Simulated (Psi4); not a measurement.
# InCNClF (SMILES N#[C][In]([F])[Cl]) at HF/3-21G, part 2 of 2

Psi4 1.11. Earlier steps stand in the parts before.

## 3. The triplet: the energy at UHF/3-21G

input.json reads:

```json
{
  "schema_name": "qcschema_input",
  "schema_version": 1,
  "molecule": {
    "schema_name": "qcschema_molecule",
    "schema_version": 2,
    "symbols": ["N", "C", "In", "F", "Cl"],
    "geometry": [-2.6316326, 2.7427485, 3.11578043, -1.47757686, 1.48230117, 1.76670495, 0.62436551, -0.7362373, -0.71129291, 0.82089703, -4.31027632, -0.07502213, 2.75843322, 0.68219113, -4.17459398],
    "molecular_charge": 0,
    "molecular_multiplicity": 3,
    "fix_symmetry": "c1"
  },
  "driver": "energy",
  "model": {
    "method": "scf",
    "basis": "3-21G"
  },
  "keywords": {
    "reference": "uhf",
    "puream": true,
    "e_convergence": 1e-09,
    "d_convergence": 1e-08,
    "scf_type": "pk",
    "maxiter": 100,
    "scf_properties": ["MULLIKEN_CHARGES", "DIPOLE", "LOWDIN_CHARGES"]
  }
}
```

Launch:

```bash
$ psi4 --qcschema input.json -n 1 --memory 2200MB
```

stdout:

```text
Psi4 1.11 release

   => Loading Basis Set <=

    Name: 3-21G
    Role: ORBITAL
    Keyword: BASIS

         ---------------------------------------------------------
                                   SCF
                              UHF Reference
                        1 Threads,   2098 MiB Core
         ---------------------------------------------------------

  ==> Geometry <==

    Molecular point group: c1
    Full point group: C1

    Geometry (in Bohr), charge = 0, multiplicity = 3:

       Center              X                  Y                   Z               Mass
    ------------   -----------------  -----------------  -----------------  -----------------
         N           -3.294702018209     3.186290639119     3.958916187609    14.003074004430
         C           -2.140646278209     1.925843309119     2.609840707609    12.000000000000
         IN          -0.038703908209    -0.292695160881     0.131842847609   114.903878776000
         F            0.157827611791    -3.866734180881     0.768113627609    18.998403162730
         CL           2.095363801791     1.125733269119    -3.331458222391    34.968852682000

  Running in c1 symmetry.

  Rotational constants: A =      0.11708  B =      0.05603  C =      0.03790 [cm^-1]
  Rotational constants: A =   3509.84740  B =   1679.79352  C =   1136.07454 [MHz]
  Nuclear repulsion =  529.912671451679671

  Charge       = 0
  Multiplicity = 3
  Electrons    = 88
  Nalpha       = 45
  Nbeta        = 43

  ==> Algorithm <==

  SCF Algorithm Type is PK.
  DIIS enabled.
  MOM disabled.
  Fractional occupation disabled.
  Guess Type is SAD.
  Energy threshold   = 1.00e-09
  Density threshold  = 1.00e-08
  Integral threshold = 1.00e-12

  ==> Primary Basis <==

  Basis Set: 3-21G
    Blend: 3-21G
    Number of shells: 35
    Number of basis functions: 71
    Number of Cartesian functions: 73
    Spherical Harmonics?: true
    Max angular momentum: 2

  ==> Integral Setup <==

  Using in-core PK algorithm.
   Calculation information:
      Number of atoms:                   5
      Number of AO shells:              35
      Number of primitives:             75
      Number of atomic orbitals:        73
      Number of basis functions:        71

      Integral cutoff                 1.00e-12
      Number of threads:                 1

  Performing in-core PK
  Using 6535692 doubles for integral storage.
  We computed 128363 shell quartets total.
  Whereas there are 198765 unique shell quartets.

  ==> DiskJK: Disk-Based J/K Matrices <==

    J tasked:                  Yes
    K tasked:                  Yes
    wK tasked:                  No
    Memory [MiB]:             1573
    Schwarz Cutoff:          1E-12

  Minimum eigenvalue in the overlap matrix is 1.1841217697E-02.
  Reciprocal condition number of the overlap matrix is 3.4824675841E-03.
    Using symmetric orthogonalization.

  ==> Pre-Iterations <==

  SCF Guess: Superposition of Atomic Densities via on-the-fly atomic UHF (no occupation information).

   -------------------------
    Irrep   Nso     Nmo
   -------------------------
     A         71      71
   -------------------------
    Total      71      71
   -------------------------

  ==> Iterations <==

                        Total Energy        Delta E     RMS |[F,P]|

   @UHF iter SAD: -6358.47443645895601   -6.35847e+03   0.00000e+00
   @UHF iter   1: -6362.21082508261406   -3.73639e+00   9.93407e-03 ADIIS/DIIS
   @UHF iter   2: -6362.53020771298816   -3.19383e-01   3.33809e-03 ADIIS/DIIS
   @UHF iter   3: -6362.56139879931652   -3.11911e-02   1.63174e-03 ADIIS/DIIS
   @UHF iter   4: -6362.57163532268805   -1.02365e-02   7.31505e-04 ADIIS/DIIS
   @UHF iter   5: -6362.58014315722085   -8.50783e-03   7.51119e-04 ADIIS/DIIS
   @UHF iter   6: -6362.58610308167317   -5.95992e-03   6.98409e-04 ADIIS/DIIS
   @UHF iter   7: -6362.59412747994975   -8.02440e-03   5.77252e-04 ADIIS/DIIS
   @UHF iter   8: -6362.60264634171108   -8.51886e-03   2.21412e-04 ADIIS/DIIS
   @UHF iter   9: -6362.60237728482571    2.69057e-04   2.88435e-04 ADIIS/DIIS
   @UHF iter  10: -6362.60311357154296   -7.36287e-04   1.67743e-04 ADIIS/DIIS
   @UHF iter  11: -6362.60366174314822   -5.48172e-04   9.27562e-05 DIIS
   @UHF iter  12: -6362.60396229845446   -3.00555e-04   8.11054e-05 DIIS
   @UHF iter  13: -6362.60422785013998   -2.65552e-04   5.26223e-05 DIIS
   @UHF iter  14: -6362.60443132745058   -2.03477e-04   4.40890e-05 DIIS
   @UHF iter  15: -6362.60446569891974   -3.43715e-05   2.90846e-05 DIIS
   @UHF iter  16: -6362.60447640855273   -1.07096e-05   1.66716e-05 DIIS
   @UHF iter  17: -6362.60448162720058   -5.21865e-06   7.10164e-06 DIIS
   @UHF iter  18: -6362.60448370665381   -2.07945e-06   5.86558e-06 DIIS
   @UHF iter  19: -6362.60448533561612   -1.62896e-06   5.79934e-06 DIIS
   @UHF iter  20: -6362.60448592335979   -5.87744e-07   5.87954e-06 DIIS
   @UHF iter  21: -6362.60448394074047    1.98262e-06   5.41476e-06 DIIS
   @UHF iter  22: -6362.60448227823144    1.66251e-06   4.61537e-06 DIIS
   @UHF iter  23: -6362.60448145675218    8.21479e-07   3.44850e-06 DIIS
   @UHF iter  24: -6362.60448163454112   -1.77789e-07   2.06973e-06 DIIS
   @UHF iter  25: -6362.60448178514616   -1.50605e-07   1.44641e-06 DIIS
   @UHF iter  26: -6362.60448184947745   -6.43313e-08   1.02834e-06 DIIS
   @UHF iter  27: -6362.60448190857460   -5.90971e-08   3.65900e-07 DIIS
   @UHF iter  28: -6362.60448191347314   -4.89854e-09   2.18564e-07 DIIS
   @UHF iter  29: -6362.60448191503656   -1.56342e-09   7.87716e-08 DIIS
   @UHF iter  30: -6362.60448191518117   -1.44610e-10   3.45101e-08 DIIS
   @UHF iter  31: -6362.60448191522119   -4.00178e-11   2.26472e-08 DIIS
   @UHF iter  32: -6362.60448191524029   -1.90994e-11   1.69090e-08 DIIS
   @UHF iter  33: -6362.60448191525211   -1.18234e-11   1.58737e-08 DIIS
   @UHF iter  34: -6362.60448191526484   -1.27329e-11   1.58455e-08 DIIS
   @UHF iter  35: -6362.60448191525938    5.45697e-12   1.56933e-08 DIIS
   @UHF iter  36: -6362.60448191525211    7.27596e-12   1.45477e-08 DIIS
   @UHF iter  37: -6362.60448191524210    1.00044e-11   1.34394e-08 DIIS
   @UHF iter  38: -6362.60448191523483    7.27596e-12   1.14120e-08 DIIS
   @UHF iter  39: -6362.60448191523483    0.00000e+00   9.18240e-09 DIIS
  Energy and wave function converged.

  ==> Post-Iterations <==

   @Spin Contamination Metric:   1.247149950E-01
   @S^2 Expected:                2.000000000E+00
   @S^2 Observed:                2.124714995E+00
   @S   Expected:                1.000000000E+00
   @S   Observed:                1.000000000E+00

    Orbital Energies [Eh]
    ---------------------

    Alpha Occupied:

       1A   -991.761838     2A   -148.730619     3A   -138.163202
       4A   -138.161922     5A   -138.161259     6A   -104.313257
       7A    -29.612110     8A    -26.052826     9A    -25.154297
      10A    -25.152257    11A    -25.149683    12A    -17.554544
      13A    -17.554160    14A    -17.553000    15A    -17.552024
      16A    -17.551838    17A    -15.493971    18A    -11.186172
      19A    -10.707996    20A     -8.188334    21A     -8.165177
      22A     -8.163069    23A     -5.060286    24A     -3.534383
      25A     -3.529066    26A     -3.525709    27A     -1.456677
      28A     -1.323049    29A     -1.236026    30A     -1.163676
      31A     -1.160628    32A     -1.156892    33A     -1.150724
      34A     -1.146048    35A     -0.724540    36A     -0.712745
      37A     -0.665569    38A     -0.624622    39A     -0.554245
      40A     -0.552900    41A     -0.529897    42A     -0.502776
      43A     -0.487928    44A     -0.469045    45A     -0.198486

    Alpha Virtual:

      46A     -0.003149    47A      0.114659    48A      0.167750
      49A      0.215301    50A      0.225820    51A      0.274809
      52A      0.285278    53A      0.387995    54A      0.432591
      55A      0.629096    56A      0.658885    57A      0.671500
      58A      0.787067    59A      0.806769    60A      1.045973
      61A      1.083338    62A      1.214275    63A      1.469392
      64A      1.489104    65A      1.499541    66A      1.664988
      67A      2.312981    68A      2.384945    69A      2.500705
      70A      3.008980    71A      3.680076

    Beta Occupied:

       1A   -991.760758     2A   -148.729824     3A   -138.161562
       4A   -138.160832     5A   -138.160813     6A   -104.301008
       7A    -29.610451     8A    -26.051538     9A    -25.151560
      10A    -25.150349    11A    -25.148601    12A    -17.553772
      13A    -17.553086    14A    -17.552394    15A    -17.551291
      16A    -17.550819    17A    -15.477537    18A    -11.201486
      19A    -10.695403    20A     -8.158483    21A     -8.154562
      22A     -8.137335    23A     -5.055261    24A     -3.532660
      25A     -3.523326    26A     -3.519355    27A     -1.454650
      28A     -1.224080    29A     -1.211615    30A     -1.160089
      31A     -1.154423    32A     -1.144251    33A     -1.140885
      34A     -1.128655    35A     -0.680274    36A     -0.635501
      37A     -0.623885    38A     -0.544971    39A     -0.532917
      40A     -0.531651    41A     -0.497237    42A     -0.455715
      43A     -0.453034

    Beta Virtual:

      44A     -0.192268    45A      0.042048    46A      0.072821
      47A      0.143933    48A      0.180355    49A      0.230232
      50A      0.253641    51A      0.283040    52A      0.339898
      53A      0.398588    54A      0.447772    55A      0.648235
      56A      0.691142    57A      0.738233    58A      0.798199
      59A      0.825851    60A      1.009855    61A      1.057755
      62A      1.214192    63A      1.502065    64A      1.527535
      65A      1.527853    66A      1.648788    67A      2.326122
      68A      2.385083    69A      2.498478    70A      3.029847
      71A      3.683737

    Final Occupation by Irrep:
              A
    DOCC [    43 ]
    SOCC [     2 ]
    NA   [    45 ]
    NB   [    43 ]

  @UHF Final Energy: -6362.60448191523483

   => Energetics <=

    Nuclear Repulsion Energy =            529.9126714516796710
    One-Electron Energy =               -9843.3069307400764956
    Two-Electron Energy =                2950.7897773731629059
    Total Energy =                      -6362.6044819152348282

  UHF NO Occupations:
  HONO-2 :   43  A 1.9679958
  HONO-1 :   44  A 1.0000000
  HONO-0 :   45  A 1.0000000
  LUNO+0 :   46  A 0.0320042
  LUNO+1 :   47  A 0.0205381
  LUNO+2 :   48  A 0.0092502
  LUNO+3 :   49  A 0.0005081

Computation Completed

Properties will be evaluated at   0.000000,   0.000000,   0.000000 [a0]

Properties computed using the SCF density matrix

 Multipole Moments:

 ------------------------------------------------------------------------------------
     Multipole            Electronic (a.u.)      Nuclear  (a.u.)        Total (a.u.)
 ------------------------------------------------------------------------------------

 L = 1.  Multiply by 2.5417464519 to convert [e a0] to [Debye]
 Dipole X            :          2.5339899           -0.7616502            1.7723397
 Dipole Y            :         -3.0850138            3.8538894            0.7688756
 Dipole Z            :         -2.8778500            0.1099900           -2.7678600
 Magnitude           :                                                    3.3754121

 ------------------------------------------------------------------------------------
  Mulliken Charges: (a.u.)
   Center  Symbol    Alpha    Beta     Spin     Total
       1     N     4.03893  3.40988  0.62905 -0.44880
       2     C     2.67666  3.37522 -0.69856 -0.05189
       3    IN    24.61726 23.54191  1.07535  0.84083
       4     F     4.75864  4.75771  0.00093 -0.51635
       5    CL     8.90851  7.91528  0.99323  0.17620

   Total alpha = 45.00000, Total beta = 43.00000, Total charge = -0.00000

  Lowdin Charges: (a.u.)
   Center  Symbol    Alpha    Beta     Spin     Total
       1     N     3.78786  3.25697  0.53089 -0.04483
       2     C     2.87638  3.41588 -0.53950 -0.29225
       3    IN    24.77619 23.78774  0.98845  0.43606
       4     F     4.72976  4.71943  0.01033 -0.44918
       5    CL     8.82981  7.81999  1.00983  0.35020

  Total alpha = 45.00000, Total beta = 43.00000, Total charge = -0.00000

	total time  =          2 seconds =       0.03 minutes

    Psi4 run time: 0:00:01.64
```

The result, in JSON:

```text
{
 "driver": "energy",
 "model": {
  "method": "scf",
  "basis": "3-21G"
 },
 "success": true,
 "return_result": -6362.604481915235,
 "properties": {
  "calcinfo_nbasis": 71,
  "calcinfo_nmo": 71,
  "calcinfo_nalpha": 45,
  "calcinfo_nbeta": 43,
  "calcinfo_natom": 5,
  "nuclear_repulsion_energy": 529.9126714516797,
  "return_energy": -6362.604481915235,
  "scf_one_electron_energy": -9843.306930740076,
  "scf_two_electron_energy": 2950.789777373163,
  "scf_dipole_moment": [1.7723397048014826, 0.7688755658184268, -2.7678600498701487],
  "scf_total_energy": -6362.604481915235,
  "scf_iterations": 39
 }
}
```

Run time: 2.4 s. Hardware: 1 thread of Intel Xeon 6975P-C (Granite Rapids), shared host; peak memory 0.23 GiB.

## 4. Results

This closing draws on all 2 parts.

Level: HF/3-21G.

| quantity | value |
| --- | --- |
| singlet: total energy | -6362.84464 Eh |
| singlet: dipole moment | 0.30 D |
| singlet: HOMO energy | -13.15 eV |
| singlet: LUMO energy | 0.25 eV |
| singlet: HOMO–LUMO gap | 13.39 eV |
| singlet: largest force on an atom | 2.225 eV/Å |
| triplet: total energy | -6362.60448 Eh |
| triplet: dipole moment | 8.58 D |
| triplet: HOMO energy (highest over α and β) | -5.40 eV |
| triplet: LUMO energy (lowest over α and β) | -5.23 eV |
| triplet: ⟨S²⟩ | 2.125 |
| vertical energy of the triplet above the singlet | 6.535 eV |

**Reading.** At this shape the triplet lies 6.54 eV (151 kcal/mol) above the singlet. The largest force (singlet) is 2.22 eV/Å: the shape isn't a stationary point for this species at this level. Relativity is left out (singlet) although the molecule holds a heavy atom. ⟨S²⟩ (triplet) is 2.12 where a pure triplet has 2.00: the reference is spin-contaminated. Relativity is left out (triplet) although the molecule holds a heavy atom.
